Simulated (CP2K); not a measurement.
# AM1 run of AlH3O3 (SMILES [OH][Al]([OH])[OH])

What is the energy difference between two shapes of AlH3O3 at AM1? 

Program for the calculation: CP2K 2026.2.

2 further runs of the same task are left out: 2 that didn't finish.

**1. The structure to begin with**

AlH3O3 has 7 atoms, charge 0, and is taken as a singlet. SMILES: `[OH][Al]([OH])[OH]`. The shape comes from GFN2-xTB, which is rough for such elements, and wasn't checked as a minimum.

Bond lengths: Al1–O2 1.659 Å, Al1–O4 1.660 Å, Al1–O6 1.659 Å, O2–H3 0.947 Å, O4–H5 0.947 Å, O6–H7 0.947 Å. Angles: O2–Al1–O4 119.9°, O2–Al1–O6 120.0°, O4–Al1–O6 120.1°, Al1–O2–H3 135.6°, Al1–O4–H5 134.8°, Al1–O6–H7 136.5°.

**2. Energy and forces at AM1**

gas.inp

```
&GLOBAL
 PROJECT_NAME gas
 RUN_TYPE ENERGY_FORCE
 PRINT_LEVEL MEDIUM
&END GLOBAL
&FORCE_EVAL
 METHOD QS
 &DFT
  &QS
   METHOD AM1
   EPS_DEFAULT 1.0E-10
   &SE
    &COULOMB
     CUTOFF [angstrom] 50
     RC_RANGE [angstrom] 0
    &END COULOMB
    &EXCHANGE
     CUTOFF [angstrom] 50
     RC_RANGE [angstrom] 0
    &END EXCHANGE
   &END SE
  &END QS
  &POISSON
   PERIODIC NONE
   POISSON_SOLVER ANALYTIC
  &END POISSON
  &SCF
   SCF_GUESS ATOMIC
   EPS_SCF 1.0E-06
   MAX_SCF 80
   &DIAGONALIZATION
    ALGORITHM STANDARD
   &END DIAGONALIZATION
   &MIXING
    METHOD DIRECT_P_MIXING
    ALPHA 0.4
   &END MIXING
  &END SCF
  &PRINT
   &MOMENTS
    PERIODIC F
    REFERENCE COM
    MAX_MOMENT 1
   &END MOMENTS
   &MO ON
    ENERGIES T
    OCCUPATION_NUMBERS T
    NDIGITS 6
    &EACH
     QS_SCF 0
    &END EACH
    ADD_LAST NUMERIC
   &END MO
   &HIRSHFELD OFF
   &END HIRSHFELD
  &END PRINT
 &END DFT
 &SUBSYS
  &CELL
   ABC 13.7 14 11.3
   PERIODIC NONE
  &END CELL
  &COORD
   Al    -0.003720     0.000970    -0.000200
   O      1.582930     0.213350     0.436900
   H      2.360660    -0.326700     0.445990
   O     -1.075450     1.261270     0.137110
   H     -1.015760     2.159190     0.432010
   O     -0.516480    -1.468690    -0.573040
   H     -1.332170    -1.839390    -0.878770
  &END COORD
  &TOPOLOGY
   &CENTER_COORDINATES
   &END CENTER_COORDINATES
  &END TOPOLOGY
 &END SUBSYS
 &PRINT
  &FORCES ON
  &END FORCES
 &END PRINT
&END FORCE_EVAL
```

Run with:

```console
$ OMP_NUM_THREADS=1 cp2k.psmp gas.inp > gas.out
```

What it wrote:

```text
CP2K| version string:                                       CP2K version 2026.2
 CP2K| Input file name                                                   gas.inp

 GLOBAL| Basis set file name                                           BASIS_SET
 GLOBAL| Potential file name                                           POTENTIAL
 GLOBAL| Coordinate file name                                      __STD_INPUT__
 GLOBAL| Method name                                                        CP2K
 GLOBAL| Project name                                                        gas
 GLOBAL| Run type                                                   ENERGY_FORCE
 GLOBAL| FFT library                                                       FFTW3
 GLOBAL| Diagonalization library                                       ScaLAPACK
 GLOBAL| Global print level                                               MEDIUM
 GLOBAL| Total number of message passing processes                             1
 GLOBAL| Number of threads for this process                                    1
 GLOBAL| CPU model name                                 Intel(R) Xeon(R) 6975P-C

 CELL| Volume [angstrom^3]:                                          2167.340000
 CELL| Vector a [angstrom]:      13.700     0.000     0.000   |a| =    13.700000
 CELL| Vector b [angstrom]:       0.000    14.000     0.000   |b| =    14.000000
 CELL| Vector c [angstrom]:       0.000     0.000    11.300   |c| =    11.300000
 CELL| Angle (b,c), alpha [degree]:                                    90.000000
 CELL| Angle (a,c), beta  [degree]:                                    90.000000
 CELL| Angle (a,b), gamma [degree]:                                    90.000000
 CELL| Numerically orthorhombic:                                             YES
 CELL| Periodicity                                                          NONE

 GENERATE|  Preliminary Number of Bonds generated:                             0
 GENERATE|  Achieved consistency in connectivity generation.

                                   2008 - 2015

 SEMIEMPIRICAL|                             Coulomb Integral cutoff/taper values
 SEMIEMPIRICAL| Cutoff [a.u.]                                             94.486
 SEMIEMPIRICAL| Taper  [a.u.]                                             94.486
 SEMIEMPIRICAL| Range  [a.u.]                                              0.000

 SEMIEMPIRICAL|                            Exchange Integral cutoff/taper values
 SEMIEMPIRICAL| Cutoff [a.u.]                                             94.486
 SEMIEMPIRICAL| Taper  [a.u.]                                             94.486
 SEMIEMPIRICAL| Range  [a.u.]                                              0.000

 ATOMIC KIND INFORMATION

  1. Atomic kind: Al                                    Number of atoms:       1

     Orbital Basis Set                                          Aluminium_STO-6G

       Number of orbital shell sets:                                           2
       Number of orbital shells:                                               2
       Number of primitive Cartesian functions:                               12
       Number of Cartesian basis functions:                                    4
       Number of spherical basis functions:                                    4
       Norm type:                                                              2

     AE Potential information for                                      Aluminium
       Gaussian exponent of the core charge distribution:               1.436369
       Electronic configuration (s p d ...):                       2   1   0   0

  2. Atomic kind: O                                     Number of atoms:       3

     Orbital Basis Set                                             Oxygen_STO-6G

       Number of orbital shell sets:                                           2
       Number of orbital shells:                                               2
       Number of primitive Cartesian functions:                               12
       Number of Cartesian basis functions:                                    4
       Number of spherical basis functions:                                    4
       Norm type:                                                              2

     AE Potential information for                                         Oxygen
       Gaussian exponent of the core charge distribution:               3.753049
       Electronic configuration (s p d ...):                       2   4   0   0

  3. Atomic kind: H                                     Number of atoms:       3

     Orbital Basis Set                                           Hydrogen_STO-6G

       Number of orbital shell sets:                                           1
       Number of orbital shells:                                               1
       Number of primitive Cartesian functions:                                6
       Number of Cartesian basis functions:                                    1
       Number of spherical basis functions:                                    1
       Norm type:                                                              2

     AE Potential information for                                       Hydrogen
       Gaussian exponent of the core charge distribution:              12.500000
       Electronic configuration (s p d ...):                       1   0   0   0

 MOLECULE KIND INFORMATION

 All atoms are their own molecule, skipping detailed information

 TOTAL NUMBERS AND MAXIMUM NUMBERS

  Total number of            - Atomic kinds:                                   3
                             - Atoms:                                          7
                             - Shell sets:                                    11
                             - Shells:                                        11
                             - Primitive Cartesian functions:                 66
                             - Cartesian basis functions:                     19
                             - Spherical basis functions:                     19

  Maximum angular momentum of the orbital basis functions:                     1

 MODULE QUICKSTEP: ATOMIC COORDINATES IN ANGSTROM

   Atom Kind Element         X             Y             Z       Z(eff)     Mass
      1    1 Al   13      6.332035      6.841070      5.866190   3.0000  26.9815
      2    2 O     8      7.918685      7.053450      6.303290   6.0000  15.9994
      3    3 H     1      8.696415      6.513400      6.312380   1.0000   1.0079
      4    2 O     8      5.260305      8.101370      6.003500   6.0000  15.9994
      5    3 H     1      5.319995      8.999290      6.298400   1.0000   1.0079
      6    2 O     8      5.819275      5.371410      5.293350   6.0000  15.9994
      7    3 H     1      5.003585      5.000710      4.987620   1.0000   1.0079

 SCF PARAMETERS         Density guess:                                    ATOMIC
                        --------------------------------------------------------
                        max_scf:                                              80
                        max_scf_history:                                       0
                        max_diis:                                              4
                        --------------------------------------------------------
                        eps_scf:                                        1.00E-06
                        eps_scf_history:                                0.00E+00
                        eps_diis:                                       1.00E-01
                        eps_eigval:                                     1.00E-05
                        --------------------------------------------------------
                        level_shift [a.u.]:                             0.000000
                        --------------------------------------------------------
                        Mixing method:                           DIRECT_P_MIXING
                        --------------------------------------------------------
                        No outer SCF

 PW_GRID| Information for grid number                                          1
 PW_GRID| Cutoff [a.u.]                                                      1.0
 PW_GRID| spherical cutoff:                                                   NO
 PW_GRID|   Bounds   1             -6       5                Points:          12
 PW_GRID|   Bounds   2             -6       5                Points:          12
 PW_GRID|   Bounds   3             -4       4                Points:           9
 PW_GRID| Volume element (a.u.^3)   11.29         Volume (a.u.^3)     14625.9355
 PW_GRID| Grid span                                                    FULLSPACE

 POISSON| Solver                                                        ANALYTIC
 POISSON| Periodicity                                                       NONE

 Extrapolation method: initial_guess

 Number of electrons:                                                         24
 Number of occupied orbitals:                                                 12
 Number of molecular orbitals:                                                12

 Number of orbital functions:                                                 19
 Number of independent orbital functions:                                     19

 SCF WAVEFUNCTION OPTIMIZATION

  Step     Update method      Time    Convergence         Total energy    Change
  ------------------------------------------------------------------------------
     1 P_Mix/Diag. 0.40E+00    0.0     0.74459746       -33.5249782910 -3.35E+01
     2 P_Mix/Diag. 0.40E+00    0.0     0.47908120       -35.3490803568 -1.82E+00
     3 P_Mix/Diag. 0.40E+00    0.0     0.30352388       -36.6063278959 -1.26E+00
     4 P_Mix/Diag. 0.40E+00    0.0     0.19133606       -37.4258898053 -8.20E-01
     5 P_Mix/Diag. 0.40E+00    0.0     0.12055963       -37.9440482692 -5.18E-01
     6 P_Mix/Diag. 0.40E+00    0.0     0.07630660       -38.2658843685 -3.22E-01
     7 DIIS/Diag.  0.86E-02    0.0     0.07374588       -38.4636561418 -1.98E-01
     8 DIIS/Diag.  0.53E-03    0.0     0.00761096       -38.7703178512 -3.07E-01
     9 DIIS/Diag.  0.44E-02    0.0     0.00588421       -38.7702431383  7.47E-05
    10 DIIS/Diag.  0.55E-02    0.0     0.00921793       -38.7701565451  8.66E-05
    11 DIIS/Diag.  0.33E-03    0.0     0.00072092       -38.7703218810 -1.65E-04
    12 DIIS/Diag.  0.41E-04    0.0     0.00010279       -38.7703227233 -8.42E-07
    13 DIIS/Diag.  0.60E-05    0.0     0.00002023       -38.7703227405 -1.72E-08
    14 DIIS/Diag.  0.16E-05    0.0     0.00000722       -38.7703227411 -5.37E-10
    15 DIIS/Diag.  0.22E-06    0.0     0.00000034       -38.7703227411 -4.92E-11

  *** SCF run converged in    15 steps ***

  Core-core repulsion energy [eV]:                           1299.08738741189336
  Core Hamiltonian energy [eV]:                             -1802.26061514741014
  Two-electron integral energy [eV]:                        -1103.64181323100115
  Electronic energy [eV]:                                   -2354.08152176291060

  Total energy [eV]:                                        -1054.99413435101746

  Atomic reference energy [eV]:                              1046.88190495239701
  Heat of formation [kcal/mol]:                              -187.07246889194030

 MO| EIGENVALUES AND OCCUPATION NUMBERS
 MO|
 MO|  Index      Eigenvalue [a.u.]        Eigenvalue [eV]             Occupation
 MO|      1              -1.297875             -35.316988               2.000000
 MO|      2              -1.297607             -35.309673               2.000000
 MO|      3              -1.293539             -35.198987               2.000000
 MO|      4              -0.676077             -18.396994               2.000000
 MO|      5              -0.645592             -17.567450               2.000000
 MO|      6              -0.644698             -17.543135               2.000000
 MO|      7              -0.500953             -13.631621               2.000000
 MO|      8              -0.470737             -12.809393               2.000000
 MO|      9              -0.450474             -12.258029               2.000000
 MO|     10              -0.449287             -12.225715               2.000000
 MO|     11              -0.428226             -11.652616               2.000000
 MO|     12              -0.428002             -11.646521               2.000000
 MO| Sum:                                                              24.000000
 MO| E(Fermi):           -0.428002 a.u.        -11.646521 eV

 POPULATION ANALYSIS

  # Atom   Element   Kind        Atomic population                    Net charge
       1      Al        1                 1.995308                      1.004692
       2      O         2                 6.590628                     -0.590628
       4      O         2                 6.587520                     -0.587520
       6      O         2                 6.593901                     -0.593901
       3      H         3                 0.744297                      0.255703
       5      H         3                 0.745551                      0.254449
       7      H         3                 0.742797                      0.257203
 # Total charge                          24.000000                     -0.000000

 SE_DIPOLE| Dipole type                                             non-periodic
 SE_DIPOLE| Moment [a.u.]          -0.00897349       0.01294027       0.00383484
 SE_DIPOLE| Moment [Debye]         -0.02280832       0.03289088       0.00974719
 SE_DIPOLE| Derivative [a.u.]       0.00000000       0.00000000       0.00000000

 ENERGY| Total FORCE_EVAL ( QS ) energy [hartree]            -38.770322741113958

 FORCES| Atomic forces [hartree/bohr]
 FORCES|   Atom     x               y               z               |f|
 FORCES|      1 -3.35570165E-04 -5.12576040E-04 -2.80409985E-04   6.73773918E-04
 FORCES|      2  3.39388347E-02  2.20498000E-02  1.48403361E-02   4.31076995E-02
 FORCES|      3 -1.21861312E-02 -1.01017490E-02 -5.98236884E-03   1.69214616E-02
 FORCES|      4 -3.81172208E-02  1.95174385E-02 -2.95207459E-03   4.29251403E-02
 FORCES|      5  1.53104260E-02 -5.79289909E-03  1.81667733E-03   1.64701894E-02
 FORCES|      6  5.12327677E-03 -4.15882259E-02 -1.16311511E-02   4.34869196E-02
 FORCES|      7 -3.73361533E-03  1.64282116E-02  4.18899116E-03   1.73601171E-02
 FORCES| Sum     1.33920652E-15  7.70217223E-16 -1.97758476E-16
 FORCES| Total atomic force                                       1.55750348E-15

 MEMORY| Estimated peak process memory [MiB]                                 187

 -------------------------------------------------------------------------------
 ----                             MULTIGRID INFO                            ----
 -------------------------------------------------------------------------------
 total grid count     :           930              cutoff [a.u.]            1.00

 -------------------------------------------------------------------------------
 -                                                                             -
 -                                T I M I N G                                  -
 -                                                                             -
 -------------------------------------------------------------------------------
 SUBROUTINE                       CALLS  ASD         SELF TIME        TOTAL TIME
                                MAXIMUM       AVERAGE  MAXIMUM  AVERAGE  MAXIMUM
 CP2K                                 1  1.0    0.003    0.003    0.022    0.022
 qs_forces                            1  2.0    0.000    0.000    0.016    0.016
 qs_energies                          1  3.0    0.000    0.000    0.015    0.015
 scf_env_do_scf                       1  4.0    0.000    0.000    0.014    0.014
 scf_env_do_scf_inner_loop           15  5.0    0.001    0.001    0.014    0.014
 qs_scf_new_mos                      15  6.0    0.000    0.000    0.010    0.010
 calculate_dm_sparse                 15  7.0    0.000    0.000    0.005    0.005
 cp_dbcsr_plus_fm_fm_t               15  8.0    0.000    0.000    0.005    0.005
 dbcsr_multiply_generic              15  9.0    0.000    0.000    0.004    0.004
 rebuild_ks_matrix                   16  6.8    0.000    0.000    0.003    0.003
 build_se_fock_matrix                16  7.8    0.000    0.000    0.003    0.003
 qs_ks_update_qs_env                 15  6.0    0.000    0.000    0.003    0.003
 qs_init_subsys                       1  2.0    0.000    0.000    0.002    0.002
 build_fock_matrix_coulomb           16  8.8    0.001    0.001    0.002    0.002
 eigensolver_simple                  15  7.0    0.000    0.000    0.002    0.002
 -------------------------------------------------------------------------------

 -------------------------------------------------------------------------------
```

Run time: 0.88 s. Hardware: 1 thread of Intel Xeon 6975P-C (Granite Rapids), shared host; peak memory 0.18 GiB.

(Continued in part 2 of 2.)
